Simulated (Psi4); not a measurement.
# SiH3Se (SMILES [SiH2][SeH]), step by step

We compute a structure relaxation (UB97-3c/def2-mTZVP), then the harmonic vibrations, then the energy (UMP2/def2-TZVPP) of SiH3Se. 

The results are computed with Psi4 1.11.

## Step 1: Starting point

The species is SiH3Se (5 atoms), meant as a doublet with charge 0. SMILES: `[SiH2][SeH]`. Geometry: relaxed at PBE0-D4/def2-TZVP (4 decimals). This is one conformer, not always the lowest. The run starts from this shape.

Bond lengths: Si1–Se2 2.272 Å, Si1–H3 1.492 Å, Si1–H4 1.489 Å, Se2–H5 1.469 Å. Angles: Si1–Se2–H5 93.1°, Se2–Si1–H3 111.1°, Se2–Si1–H4 104.9°, H3–Si1–H4 110.2°.

## Step 2: A structure relaxation at UB97-3c/def2-mTZVP (density fitting) (run 1)

h3sesi.sdf

```

     RDKit          3D

  5  4  0  0  0  0  0  0  0  0999 V2000
    0.0609   -0.7918    0.2058 Si  0  0  0  0  0  3  0  0  0  0  0  0
    0.7766    1.1824   -0.6619 Se  0  0  0  0  0  2  0  0  0  0  0  0
   -1.3043   -0.6562    0.7916 H   0  0  0  0  0  0  0  0  0  0  0  0
    0.0342   -1.7314   -0.9488 H   0  0  0  0  0  0  0  0  0  0  0  0
    0.4826    1.9233    0.5720 H   0  0  0  0  0  0  0  0  0  0  0  0
  2  1  1  0
  3  1  1  0
  4  1  1  0
  5  2  1  0
M  RAD  1   1   2
M  END
$$$$
```

calc.py

```python
import psi4
from rdkit import Chem

psi4.set_memory(1600000000)
psi4.set_num_threads(1)
psi4.set_output_file('run.log', False)

rd = Chem.SDMolSupplier('h3sesi.sdf', removeHs=False, sanitize=False)[0]
xyz = rd.GetConformer().GetPositions()
atoms = '\n'.join(f'{a.GetSymbol()} {x:.4f} {y:.4f} {z:.4f}' for a, (x, y, z) in zip(rd.GetAtoms(), xyz))
molecule = psi4.geometry('0 2\n' + atoms + '\nsymmetry c1')

options = {'reference': 'uks', 'geom_maxiter': 60}
psi4.set_options(options)

result, w = psi4.optimize("b97-3c", return_wfn=True)
print('E =', round(result, 9))
print(molecule.to_string(dtype='xyz', units='Angstrom'))
```

Run with:

```
$ python calc.py
```

run.log:

```text
-----------------------------------------

    			 OPTKING 3.0: for geometry optimizations

    			        with contributions from

    			-----------------------------------------

		 -- Optimization Parameters --
	GEOM_MAXITER                   =              60
	ALG_GEOM_MAXITER               =              50
	PRINT                          =               1
	OPT_TYPE                       =             MIN
	STEP_TYPE                      =             RFO
	PROGRAM                        =            PSI4
	STEEPEST_DESCENT_TYPE          =         OVERLAP
	CONJUGATE_GRADIENT_TYPE        =        FLETCHER
	OPT_COORDINATES                =        INTERNAL
	RFO_FOLLOW_ROOT                =           False
	RFO_ROOT                       =               0
	ACCEPT_SYMMETRY_BREAKING       =           False
	DYNAMIC_LVL                    =               0
	DYNAMIC_LVL_MAX                =               0
	IRC_STEP_SIZE                  =             0.2
	IRC_DIRECTION                  =         FORWARD
	IRC_POINTS                     =              20
	IRC_MODE                       =          NORMAL
	IRC_CONVERGENCE                =            -0.7
	INTRAFRAG_STEP_LIMIT           =             0.5
	INTRAFRAG_STEP_LIMIT_MIN       =           0.001
	INTRAFRAG_STEP_LIMIT_MAX       =             1.0
	INTERFRAG_STEP_LIMIT           =             0.5
	INTERFRAG_STEP_LIMIT_MIN       =           0.001
	INTERFRAG_STEP_LIMIT_MAX       =             1.0
	ENSURE_BT_CONVERGENCE          =           False
	SIMPLE_STEP_SCALING            =           False
	CONSECUTIVE_BACKSTEPS          =               0
	RFO_NORMALIZATION_MAX          =             100
	RSRFO_ALPHA_MAX                =     100000000.0
	PRINT_TRAJECTORY_XYZ_FILE      =           False
	WRITE_TRAJECTORY               =           False
	FROZEN_DISTANCE                =
	FROZEN_BEND                    =
gradient() will perform analytic gradient computation.

   => Loading Basis Set <=

    Name: DEF2-MTZVP
    Role: ORBITAL
    Keyword: BASIS

   => B973C: Empirical Dispersion <=

        s6 =       1.000000
        s8 =       1.500000
        a1 =       0.370000
        a2 =       4.100000
        s9 =       1.000000

         ---------------------------------------------------------
                                   SCF
                              UKS Reference
                        1 Threads,   1525 MiB Core
         ---------------------------------------------------------

  ==> Geometry <==

    Molecular point group: c1
    Full point group: C1

    Geometry (in Angstrom), charge = 0, multiplicity = 2:

       Center              X                  Y                   Z               Mass
    ------------   -----------------  -----------------  -----------------  -----------------
         SI          -0.506851984952    -1.439791573876     0.627025607688    27.976926534650
         SE           0.208848015048     0.534408426124    -0.240674392312    79.916521800000
         H           -1.872051984952    -1.304191573876     1.212825607688     1.007825032230
         H           -0.533551984952    -2.379391573876    -0.527574392312     1.007825032230
         H           -0.085151984952     1.275308426124     0.993225607688     1.007825032230

  Running in c1 symmetry.

  Rotational constants: A =      2.77505  B =      0.14317  C =      0.13851 [cm^-1]
  Rotational constants: A =  83193.99559  B =   4292.18466  C =   4152.35773 [MHz]
  Nuclear repulsion =  147.937373273399146

  Charge       = 0
  Multiplicity = 2
  Electrons    = 51
  Nalpha       = 26
  Nbeta        = 25

  ==> Algorithm <==

  SCF Algorithm Type is DF.
  DIIS enabled.
  MOM disabled.
  Fractional occupation disabled.
  Guess Type is SAD.
  Energy threshold   = 1.00e-08
  Density threshold  = 1.00e-08
  Integral threshold = 1.00e-12

  ==> Primary Basis <==

  Basis Set: DEF2-MTZVP
    Blend: DEF2-MTZVP
    Number of shells: 33
    Number of basis functions: 67
    Number of Cartesian functions: 71
    Spherical Harmonics?: true
    Max angular momentum: 2

  ==> DFT Potential <==

   => LibXC <=

    Version 7.1.2

   => Composite Functional: B973C <=

    Deriv               =              1
    GGA                 =           TRUE
    Meta                =          FALSE

    Exchange Hybrid     =          FALSE
    MP2 Hybrid          =          FALSE

   => Exchange-Correlation Functionals <=

   => LibXC Density Thresholds  <==

    XC_GGA_XC_B97_3C:  1.00E-14

   => Molecular Quadrature <=

    Radial Scheme          =       TREUTLER
    Pruning Scheme         =           NONE
    Nuclear Scheme         =       TREUTLER

    Blocking Scheme        =         OCTREE
    BS radius alpha        =              1
    Pruning alpha          =              1
    Radial Points          =             75
    Spherical Points       =            302
    Total Points           =         108409
    Total Blocks           =            882
    Max Points             =            256
    Max Functions          =             66
    Weights Tolerance      =       1.00E-15

   => Loading Basis Set <=

    Name: (DEF2-MTZVP AUX)
    Role: JKFIT
    Keyword: DF_BASIS_SCF
 [-0.00114441 -0.00221708  0.00271271]
 [ 0.00020055  0.00004861  0.00070319]
 [ 0.00058506 -0.00079452 -0.00003861]
[... 20 lines of this table left out ...]
	   0.000000   0.000000   0.007309

[... 34 lines left out ...]
	                                 ==> Convergence Check <==
[... 6 lines left out ...]
	   Step    Total Energy     Delta E     Max Force     RMS Force      Max Disp      RMS Disp   ~
[... 19 lines left out ...]
	Current energy:     -2693.6146841582
[... 33 lines left out ...]
	Measures of convergence in internal coordinates in au.
[... 6 lines left out ...]
	  Convergence Criteria     1.00e-06 *    3.00e-04 *             o    1.20e-03 *             o
[... 49 lines left out ...]
	                                 ==> Convergence Check <==
[... 6 lines left out ...]
	   Step    Total Energy     Delta E     Max Force     RMS Force      Max Disp      RMS Disp
[... 6 lines left out ...]
	                      ===> Final Convergence Report <===
[... 22 lines left out ...]
	 Step         Total Energy             Delta E       MAX Force       RMS Force        MAX Disp        RMS Disp   ~
[... 30 lines left out ...]
  @DF-UKS Final Energy: -2693.61468415823219
[... 4 lines left out ...]
    One-Electron Energy =               -4041.5728672128580001
[... 1 line left out ...]
    DFT Exchange-Correlation Energy =    -110.0153175699343109
[... 1 line left out ...]
    VV10 Nonlocal Energy =                  0.0000000000000000
[... 24 lines left out ...]
 Dipole X            :          4.6232921           -4.7279331           -0.1046410
[... 1 line left out ...]
 Dipole Z            :         -4.0203011            4.3039413            0.2836402
[... 142 lines left out ...]
	                                 ==> Convergence Check <==
[... 6 lines left out ...]
	   Step    Total Energy     Delta E     Max Force     RMS Force      Max Disp      RMS Disp
[... 133 lines left out ...]
    Weights Tolerance      =       1.00E-15
[... 64 lines left out ...]
   @DF-UKS iter   0: -2693.61374896331836   -2.69361e+03   1.28141e-04
[... 1 line left out ...]
   @DF-UKS iter   2: -2693.61468861227104    2.67554e-07   1.92049e-05 DIIS
[... 1 line left out ...]
   @DF-UKS iter   4: -2693.61468979423034   -1.62272e-08   1.33796e-06 DIIS
[... 1 line left out ...]
   @DF-UKS iter   6: -2693.61468979992196   -1.37607e-09   1.67906e-07 DIIS
[... 1 line left out ...]
   @DF-UKS iter   8: -2693.61468980005156   -6.36646e-12   1.17647e-08 DIIS
[... 1 line left out ...]
  Energy and wave function converged.
[... 9 lines left out ...]
   @S^2 Expected:                7.500000000E-01
[... 1 line left out ...]
   @S   Expected:                5.000000000E-01
[... 38 lines left out ...]
    Final Occupation by Irrep:
[... 10 lines left out ...]
    Nuclear Repulsion Energy =            147.0886641790995668
[... 1 line left out ...]
    Two-Electron Energy =                1310.4645404314169355
[... 1 line left out ...]
    Empirical Dispersion Energy =          -0.0178878956745965
[... 1 line left out ...]
    Total Energy =                      -2693.6146898000556575
[... 18 lines left out ...]
 ------------------------------------------------------------------------------------
     Multipole            Electronic (a.u.)      Nuclear  (a.u.)        Total (a.u.)
 ------------------------------------------------------------------------------------

 L = 1.  Multiply by 2.5417464519 to convert [e a0] to [Debye]
 Dipole X            :          4.6466363           -4.7535100           -0.1068737
 Dipole Y            :          8.3248092           -8.3146647            0.0101445
 Dipole Z            :         -4.0074133            4.2930649            0.2856516
 Magnitude           :                                                    0.3051585

 ------------------------------------------------------------------------------------

	total time  =          4 seconds =       0.07 minutes

         ------------------------------------------------------------
                                   SCF GRAD
         ------------------------------------------------------------

  ==> Geometry <==

    Molecular point group: c1
    Full point group: C1

    Geometry (in Angstrom), charge = 0, multiplicity = 2:

       Center              X                  Y                   Z               Mass
    ------------   -----------------  -----------------  -----------------  -----------------
         SI          -0.507930911115    -1.450427574782     0.634357340730    27.976926534650
         SE           0.209829196449     0.537737836460    -0.242854905458    79.916521800000
         H           -1.879175896517    -1.304891372174     1.203855452746     1.007825032230
         H           -0.556619393682    -2.365791401064    -0.537800779633     1.007825032230
         H           -0.102813779343     1.293651294547     0.981801427769     1.007825032230

  Nuclear repulsion =  147.088664179099567

  ==> Basis Set <==

  Basis Set: DEF2-MTZVP
    Blend: DEF2-MTZVP
    Number of shells: 33
    Number of basis functions: 67
    Number of Cartesian functions: 71
    Spherical Harmonics?: true
    Max angular momentum: 2

  ==> DFJKGrad: Density-Fitted SCF Gradients <==

    Gradient:                    1
    J tasked:                  Yes
    K tasked:                   No
    wK tasked:                  No
    Integrals threads:           1
    Memory [MiB]:             1144
    Schwarz Cutoff:          1E-12
    Fitting Condition:       1E-10

   => Auxiliary Basis Set <=

  Basis Set: (DEF2-MTZVP AUX)
    Blend: DEF2-UNIVERSAL-JKFIT
    Number of shells: 116
    Number of basis functions: 448
    Number of Cartesian functions: 586
    Spherical Harmonics?: true
    Max angular momentum: 5

  ==> DFT Potential <==

   => LibXC <=

    Version 7.1.2

   => Composite Functional: B973C <=

    Deriv               =              1
    GGA                 =           TRUE
    Meta                =          FALSE

    Exchange Hybrid     =          FALSE
    MP2 Hybrid          =          FALSE

   => Exchange-Correlation Functionals <=

   => LibXC Density Thresholds  <==

    XC_GGA_XC_B97_3C:  1.00E-14

   => Molecular Quadrature <=

    Radial Scheme          =       TREUTLER
    Pruning Scheme         =           NONE
    Nuclear Scheme         =       TREUTLER

    Blocking Scheme        =         OCTREE
    BS radius alpha        =              1
    Pruning alpha          =              1
    Radial Points          =             75
    Spherical Points       =            302
    Total Points           =         108402
    Total Blocks           =            883
    Max Points             =            256
    Max Functions          =             66
    Weights Tolerance      =       1.00E-15

  -Total Gradient:
     Atom            X                  Y                   Z
    ------   -----------------  -----------------  -----------------
       1        0.000029033340     0.000075532862    -0.000035112944
       2       -0.000006530100    -0.000048341058     0.000004419067
       3       -0.000031348735    -0.000049044501    -0.000021696585
       4       -0.000053332090    -0.000021223263     0.000003261386
       5        0.000010636574    -0.000007071000    -0.000028916014

	total time  =          1 seconds =       0.02 minutes

    			-----------------------------------------

    			 OPTKING 3.0: for geometry optimizations

    			        with contributions from

    			-----------------------------------------

	                            ===> Fragment 1 <==

	 Z (Atomic Numbers)          Masses                          Geom
	      14.000000            27.976927         -0.95985031 -2.74091088  1.19876164
	      34.000000            79.916522          0.39651971  1.01617724 -0.45892926
	       1.000000             1.007825         -3.55112779 -2.46588732  2.27495710
	       1.000000             1.007825         -1.05185821 -4.47069782 -1.01629618
	       1.000000             1.007825         -0.19428988  2.44464665  1.85533581

	 - Coordinate -           - BOHR/RAD -       - ANG/DEG -
	 R(1,2)           =         4.324742           2.288555
	 R(1,3)           =         2.819318           1.491919
	 R(1,4)           =         2.811958           1.488024
[... 6 lines of this table left out ...]
	 D(4,1,2,5)       =         2.942218         168.576670

	        --- Internal Coordinate Step in ANG or DEG, aJ/ANG or AJ/DEG ---
	-------------------------------------------------------------------------------
	           Coordinate      Previous         Force          Change          New
	           ----------      --------        ------          ------        ------
	               R(1,2)       2.28855        0.00024        0.00015       2.28870
	               R(1,3)       1.49192       -0.00007       -0.00002       1.49190
	               R(1,4)       1.48802        0.00004        0.00003       1.48805
[... 6 lines of this table left out ...]
	           D(4,1,2,5)     168.57667        0.00000       -0.04652     168.53015
	-------------------------------------------------------------------------------

	                                 ==> Convergence Check <==

	Measures of convergence in internal coordinates in au.

	Criteria marked as inactive (o), active & met (*), and active & unmet ( ).

	----------------------------------------------------------------------------------------------
	   Step    Total Energy     Delta E     Max Force     RMS Force      Max Disp      RMS Disp
	----------------------------------------------------------------------------------------------
	  Convergence Criteria     1.00e-06 *    3.00e-04 *             o    1.20e-03 *             o
	----------------------------------------------------------------------------------------------
	     3   -2693.61468980   -5.64e-06      9.33e-05 *    4.15e-05 o    1.01e-03 *    4.93e-04 o  ~
	----------------------------------------------------------------------------------------------

Next Geometry in Ang
	Fragment 1 (Ang)

	   Si  -0.5078258007  -1.4507500174   0.6343821392
	   Se   0.2101034484   0.5375674275  -0.2427356481
	    H  -1.8788591972  -1.3042199738   1.2040773839
	    H  -0.5566672278  -2.3657289173  -0.5381040373
	    H  -0.1034620069   1.2934102639   0.9817386985

    Final optimized geometry and variables:
    Molecular point group: c1
    Full point group: C1

    Geometry (in Angstrom), charge = 0, multiplicity = 2:

    SI          -0.507930911115    -1.450427574782     0.634357340730
    SE           0.209829196449     0.537737836460    -0.242854905458
    H           -1.879175896517    -1.304891372174     1.203855452746
    H           -0.556619393682    -2.365791401064    -0.537800779633
    H           -0.102813779343     1.293651294547     0.981801427769
```

The script printed:

```text
Optimizer: Optimization complete!
E = -2693.6146898
5
0 2 H3SeSi
Si                   -0.507930911115    -1.450427574782     0.634357340730
Se                    0.209829196449     0.537737836460    -0.242854905458
H                    -1.879175896517    -1.304891372174     1.203855452746
H                    -0.556619393682    -2.365791401064    -0.537800779633
H                    -0.102813779343     1.293651294547     0.981801427769
```

Run time: 22 s. Hardware: 1 thread of Intel Xeon Platinum 8259CL at 2.50GHz (Skylake/Cascade Lake), shared host; peak memory 0.47 GiB.

The path in brief:

| step | energy from the first frame kept (eV) | largest force (eV/Å) |
| --- | --- | --- |
| 0 | 0.0000 | 0.2311 |
| 1 | -0.0028 | 0.0521 |
| 2 | -0.0029 | 0.0045 |

After the run. Bond lengths: Si1–Se2 2.289 Å, Si1–H3 1.492 Å, Si1–H4 1.488 Å, Se2–H5 1.473 Å. Angles: Si1–Se2–H5 93.5°, Se2–Si1–H3 110.5°, Se2–Si1–H4 104.0°, H3–Si1–H4 109.3°.

(Part 1 of 2 ends here.)
